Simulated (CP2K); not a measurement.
# GFN2-xTB run of CH5BN2 (SMILES NC1BN1)

What is the energy change on altering one bond length of CH5BN2 at GFN2-xTB? 

The results are computed with CP2K 2026.2.

3 further runs of the same task are left out: 1 that didn't finish, 2 set aside as unsound or not needed.

## (1) The system as given

CH5BN2 has 9 atoms, charge 0, and is taken as a singlet. SMILES: `NC1BN1`. Geometry: relaxed at PBE0-D4/def2-TZVP. This is one conformer, not always the lowest.

Bond lengths: N1–C2 1.431 Å, C2–B3 1.561 Å, C2–N4 1.467 Å, B3–N4 1.341 Å, N1–H5 1.010 Å, N1–H6 1.010 Å, C2–H7 1.092 Å, B3–H8 1.184 Å, N4–H9 1.004 Å. Some angles: N1–C2–B3 121.1°, N1–C2–N4 117.3°, B3–C2–N4 52.5°, C2–B3–N4 60.2°, C2–N4–B3 67.4°, N1–C2–H7 115.1°, B3–C2–H7 121.0°, N4–C2–H7 113.6°, C2–N1–H5 112.4°, C2–N1–H6 112.7°.

## (2) Energy and gradient at GFN2-xTB

File qs.inp:

```
&FORCE_EVAL
  METHOD QS
  &DFT
    CHARGE 0
    MULTIPLICITY 1
    # Quickstep
    &QS
      METHOD XTB
      EPS_DEFAULT 1.0E-10
      &XTB
        GFN_TYPE TBLITE
        &TBLITE
          METHOD GFN2
        &END TBLITE
        CHECK_ATOMIC_CHARGES F
      &END XTB
    &END QS
    &POISSON
      PERIODIC NONE
      POISSON_SOLVER ANALYTIC
    &END POISSON
    &SCF
      SCF_GUESS ATOMIC
      EPS_SCF 1.0E-07
      MAX_SCF 150
      ADDED_MOS 4
      &DIAGONALIZATION
        ALGORITHM STANDARD
      &END DIAGONALIZATION
      &MIXING
        METHOD DIRECT_P_MIXING
        ALPHA 0.4
      &END MIXING
      &SMEAR ON
        METHOD FERMI_DIRAC
        ELECTRONIC_TEMPERATURE [K] 300
      &END SMEAR
    &END SCF
    # extra output
    &PRINT
      &MOMENTS
        PERIODIC F
        REFERENCE COM
        MAX_MOMENT 1
      &END MOMENTS
      &MO ON
        ENERGIES T
        OCCUPATION_NUMBERS T
        NDIGITS 6
        &EACH
          QS_SCF 0
        &END EACH
        ADD_LAST NUMERIC
      &END MO
      &HIRSHFELD OFF
      &END HIRSHFELD
    &END PRINT
  &END DFT
  &SUBSYS
    # box in angstrom
    &CELL
      ABC [angstrom] 14.8 15.9 15.5
      PERIODIC NONE
    &END CELL
    &COORD
      N      0.142900     1.194400    -0.640600
      C     -0.364200    -0.077200    -0.222300
      B      0.591200    -1.194100     0.303200
      N     -0.130500    -0.469900     1.171500
      H      0.784000     1.117400    -1.417000
      H     -0.589900     1.842600    -0.892400
      H     -1.366400    -0.317200    -0.582700
      H      1.414200    -2.039000     0.194700
      H     -0.392800    -0.103200     2.068300
    &END COORD
    &TOPOLOGY
      &CENTER_COORDINATES
      &END CENTER_COORDINATES
    &END TOPOLOGY
  &END SUBSYS
  # extra output
  &PRINT
    &FORCES ON
    &END FORCES
  &END PRINT
&END FORCE_EVAL
&GLOBAL
  PROJECT_NAME qs
  RUN_TYPE ENERGY_FORCE
  PRINT_LEVEL MEDIUM
&END GLOBAL
```

On the command line:

```
$ OMP_NUM_THREADS=1 cp2k.psmp -i qs.inp -o qs.out
```

Log:

```text
CP2K| version string:                                       CP2K version 2026.2
[...]
 GLOBAL| Method name                                                        CP2K
[...]
 GLOBAL| Run type                                                   ENERGY_FORCE
[...]
                             - Atoms:                                          9
[...]
                             - Spherical basis functions:                     21
[...]
 Number of electrons:                                                         22
[...]
  *** SCF run converged in    16 steps ***
[...]
  Fermi energy:                                                -0.21211868125745
[...]
 TB_DIPOLE| Moment [Debye]         -0.00326150      -0.23443269       0.00332023
 TB_DIPOLE| Derivative [a.u.]       0.00000000       0.00000000       0.00000000
[...]
 ENERGY| Total FORCE_EVAL ( QS ) energy [hartree]            -11.722443162366380
 FORCES| Atomic forces [hartree/bohr]
 FORCES|   Atom     x               y               z               |f|
 FORCES|      1  1.16042991E-03  5.98986224E-03  2.47513109E-03   6.58417202E-03
 FORCES|      2  4.10342055E-03 -1.45989462E-02  3.13602352E-03   1.54855395E-02
 FORCES|      3  1.19564715E-02 -1.06508082E-02 -6.47181045E-03   1.72708209E-02
 FORCES|      4 -2.48589464E-03  5.95702647E-03  1.73372617E-03   6.68368483E-03
 FORCES|      5  1.33150670E-03 -8.01759048E-04 -1.03142484E-03   1.86535918E-03
 FORCES|      6 -1.66809747E-03  1.81810606E-03  3.58272435E-04   2.49327455E-03
 FORCES|      7 -3.13029608E-03  1.48363561E-03  4.50586705E-04   3.49327305E-03
 FORCES|      8 -1.08438309E-02  1.01795817E-02  2.05679354E-03   1.50147578E-02
 FORCES|      9 -4.23709513E-04  6.23301278E-04 -2.70729818E-03   2.81024868E-03
 FORCES| Sum     4.65664833E-17 -4.51028104E-17  6.50521303E-18
 FORCES| Total atomic force                                       6.51538078E-17
[...]
```

Run time: 0.93 s. Hardware: 1 thread of Intel Xeon 6975P-C (Granite Rapids), shared host; peak memory 0.19 GiB.

## (3) The distorted shape

File calc.inp:

```
&GLOBAL
 PROJECT_NAME calc
 RUN_TYPE ENERGY_FORCE
 PRINT_LEVEL MEDIUM
&END

&FORCE_EVAL
 METHOD Quickstep
 &DFT
  CHARGE 0
  MULTIPLICITY 1
  &QS
   METHOD XTB
   EPS_DEFAULT 1.0E-10
   &XTB
    GFN_TYPE TBLITE
    &TBLITE
     METHOD GFN2
    &END
    CHECK_ATOMIC_CHARGES F
   &END
  &END
  &POISSON
   PERIODIC NONE
   POISSON_SOLVER ANALYTIC
  &END
  &SCF
   SCF_GUESS ATOMIC
   EPS_SCF 1.0E-07
   MAX_SCF 150
   ADDED_MOS 4
   &DIAGONALIZATION
    ALGORITHM STANDARD
   &END
   &MIXING
    METHOD DIRECT_P_MIXING
    ALPHA 0.4
   &END
   &SMEAR ON
    METHOD FERMI_DIRAC
    ELECTRONIC_TEMPERATURE [K] 300
   &END
  &END
  # extra output
  &PRINT
   &MOMENTS
    PERIODIC F
    REFERENCE COM
    MAX_MOMENT 1
   &END
   &MO ON
    ENERGIES T
    OCCUPATION_NUMBERS T
    NDIGITS 6
    &EACH
     QS_SCF 0
    &END
    ADD_LAST NUMERIC
   &END
   &HIRSHFELD OFF
   &END
  &END
 &END
 &SUBSYS
  # box in angstrom
  &CELL
   ABC [angstrom] 14.8 16.3 15.6
   PERIODIC NONE
  &END
  &COORD
   N      0.320393     1.639480    -0.787012
   C     -0.364200    -0.077200    -0.222300
   B      0.591200    -1.194100     0.303200
   N     -0.130500    -0.469900     1.171500
   H      0.961493     1.562480    -1.563412
   H     -0.412407     2.287680    -1.038812
   H     -1.366400    -0.317200    -0.582700
   H      1.414200    -2.039000     0.194700
   H     -0.392800    -0.103200     2.068300
  &END
  &TOPOLOGY
   &CENTER_COORDINATES
   &END
  &END
 &END
 &PRINT
  &FORCES ON
  &END
 &END
&END
```

On the command line:

```
$ OMP_NUM_THREADS=1 cp2k.psmp -i calc.inp -o calc.out
```

Log:

```text
CP2K| version string:                                       CP2K version 2026.2
[...]
 GLOBAL| Method name                                                        CP2K
[...]
 GLOBAL| Run type                                                   ENERGY_FORCE
[...]
                             - Atoms:                                          9
[...]
                             - Spherical basis functions:                     21
[...]
 Number of electrons:                                                         22
[...]
  *** SCF run converged in    20 steps ***
[...]
  Fermi energy:                                                -0.25020048739905
[...]
 TB_DIPOLE| Moment [Debye]         -0.35578128      -1.56050266       0.74881922
 TB_DIPOLE| Derivative [a.u.]       0.00000000       0.00000000       0.00000000
[...]
 ENERGY| Total FORCE_EVAL ( QS ) energy [hartree]            -11.652654133141656
 FORCES| Atomic forces [hartree/bohr]
 FORCES|   Atom     x               y               z               |f|
 FORCES|      1 -1.95525284E-02 -6.26668283E-02  4.30567691E-02   7.85068029E-02
 FORCES|      2  2.98046255E-02  3.69172914E-02 -4.07581782E-03   4.76215749E-02
 FORCES|      3  1.74878273E-02 -3.46451940E-03 -1.63792833E-02   2.42096658E-02
 FORCES|      4 -7.10223697E-03  2.12564352E-02 -1.45780617E-02   2.67357007E-02
 FORCES|      5 -4.27731486E-03 -1.24869520E-02 -2.52333135E-03   1.34382511E-02
 FORCES|      6 -8.86545819E-03 -9.07649826E-03 -1.39406738E-03   1.27641135E-02
 FORCES|      7  5.65392905E-03  1.80082886E-02 -2.44027399E-03   1.90320863E-02
 FORCES|      8 -1.15819087E-02  1.04342030E-02  1.77909765E-03   1.56900730E-02
 FORCES|      9 -1.56693470E-03  1.07857972E-03 -3.44503121E-03   3.93533463E-03
 FORCES| Sum    -8.30498864E-17 -7.82793969E-17  1.67400815E-16
 FORCES| Total atomic force                                       2.02603012E-16
[...]
```

It took 1.1 s on 1 thread of Intel Xeon 6975P-C (Granite Rapids), shared host; peak memory 0.19 GiB.

## (4) What came out

Level: GFN2-xTB.

| quantity | value |
| --- | --- |
| first shape: total energy | -11.72244 Eh |
| first shape: dipole moment (from atomic charges alone) | 0.23 D |
| first shape: HOMO energy | -9.64 eV |
| first shape: LUMO energy | -4.88 eV |
| first shape: HOMO–LUMO gap | 4.77 eV |
| first shape: largest force on an atom | 0.888 eV/Å |
| distorted shape: total energy | -11.65265 Eh |
| distorted shape: dipole moment (from atomic charges alone) | 1.77 D |
| distorted shape: HOMO energy | -9.43 eV |
| distorted shape: LUMO energy | -5.91 eV |
| distorted shape: HOMO–LUMO gap | 3.52 eV |
| distorted shape: largest force on an atom | 4.037 eV/Å |
| energy change with the N1–C2 bond stretched from 1.431 to 1.933 Å | 1.899 eV |

With the N1–C2 bond stretched from 1.431 to 1.933 Å the energy rises by 1.90 eV (44 kcal/mol). The first shape isn't relaxed at this level, so the change isn't measured from a minimum. The largest force (first shape) is 0.89 eV/Å: the shape isn't a stationary point for this species at this level. The dipole (first shape) comes from point charges on the atoms alone, without atomic dipoles, so it is partial. The dipole (distorted shape) comes from point charges on the atoms alone, without atomic dipoles, so it is partial.
